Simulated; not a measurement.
**AsBBrH₅: search for a transition state**

Aim: find the saddle point of a four-centre ligand exchange that is to form B1–As6, Br2–H5 and break B1–Br2, H5–As6, prove it by its vibrations, and relax downhill on both sides to see what it joins.

The runs use an electronic-structure code, Gaussian basis; PBE0-D4, def2-SVP first, then def2-TZVP.

31 further runs of the same task are left out: 31 set aside as unsound or not needed.

## (1) Where the work starts

The guess: 8 atoms, charge 0, spin multiplicity 1.

Atoms are counted from 1 here; the program's logs count them from 0.

Bond lengths: B1–H3 1.170 Å, B1–H4 1.170 Å, B1–H5 1.246 Å, As6–H7 1.505 Å, As6–H8 1.505 Å. Angles: H3–B1–H4 122.0°, H3–B1–H5 118.9°, H4–B1–H5 119.0°, H7–As6–H8 89.5°.

As a file:

```
B    -0.66710   -0.35490   -0.67250
Br    1.34830   -1.00620   -1.76270
H    -1.19500   -1.36310   -0.40090
H    -1.15420    0.42490   -1.39600
H     0.46410   -0.12160   -0.20490
As   -0.30390    0.77980    1.38000
H     0.79010    1.74640    1.01460
H     0.71770   -0.10540    2.04240
```

Distances that are to change: B1–As6 2.37 Å, Br2–H5 2.00 Å, B1–Br2 2.38 Å, H5–As6 1.98 Å.

## (2) Relaxing the guess with the reacting distances held

Contents of hold/in.yaml:

```yaml
crystal:
  periodic: [false, false, false]
  atoms:
    - {symbol: B, position_ang: [-0.667100, -0.354900, -0.672500]}
    - {symbol: Br, position_ang: [1.348300, -1.006200, -1.762700]}
    - {symbol: H, position_ang: [-1.195000, -1.363100, -0.400900]}
    - {symbol: H, position_ang: [-1.154200, 0.424900, -1.396000]}
    - {symbol: H, position_ang: [0.464100, -0.121600, -0.204900]}
    - {symbol: As, position_ang: [-0.303900, 0.779800, 1.380000]}
    - {symbol: H, position_ang: [0.790100, 1.746400, 1.014600]}
    - {symbol: H, position_ang: [0.717700, -0.105400, 2.042400]}
basis:
  gaussian: {orbitals: def2-SVP}
hamiltonian: {xc: pbe0, dispersion: d4}
relax: {f_tol: 0.08, max_steps: 120, escape_saddle: false, constraints: [{distance: [0, 5]}, {distance: [1, 4]}, {distance: [0, 1]}, {distance: [4, 5]}]}
```

No record of the launch command was kept for these runs.

After this run come: Force constants to start from; Saddle search in the small basis; Saddle search in triple zeta; Checking the order of the point; Relaxing after a step of 0.30 Å one way along the mode; Relaxing after a step of 0.30 Å the other way along the mode.

What does the calculation give? Wanted: imaginary mode; barrier from the start side; barrier from the end side; energy of the step; pairs that change; zero-point energy at the saddle.

**Answer**, as computed:

```
                       quantity                                                       value
                 imaginary mode                                                   215i cm⁻¹
    barrier from the start side                                                    0.723 eV
      barrier from the end side                                                    0.121 eV
             energy of the step                                                   +0.602 eV
              pairs that change  B1–As6 formed, Br2–H5 formed, B1–Br2 broken, H5–As6 broken
zero-point energy at the saddle                                                    1.184 eV
```

What this shows: One imaginary mode, 215i cm⁻¹, makes this a first-order saddle. The two relaxations end on the structures that were planned. At PBE0-D4/def2-TZVP the electronic barrier is 0.723 eV, about 28 kT at 298 K, and the step runs 0.602 eV uphill. A step off the saddle overshot and began above it in energy, so the link to its end is likely but not proven.

Cost: 136 of the runs behind this (inputs of 2 to 8 atoms) took 0.35 s to 6.3 min of wall time each (median 3.2 s), on 4 threads (processor not recorded). Of these: PBE0-D4/def2-TZVP relaxation (4 runs, 2 to 6 atoms), 2.2 to 12 s each; PBE0-D4/def2-TZVP vibrational analysis (7 runs, 2 to 8 atoms), 5.5 s to 4.1 min each; PBE0-D4/def2-SVP (2 runs, 8 atoms), 57 s to 4.6 min each; PBE0-D4/def2-TZVP (2 runs, 8 atoms), 2.4 to 6.3 min each. This isn't a like-for-like benchmark. The program was a development build.
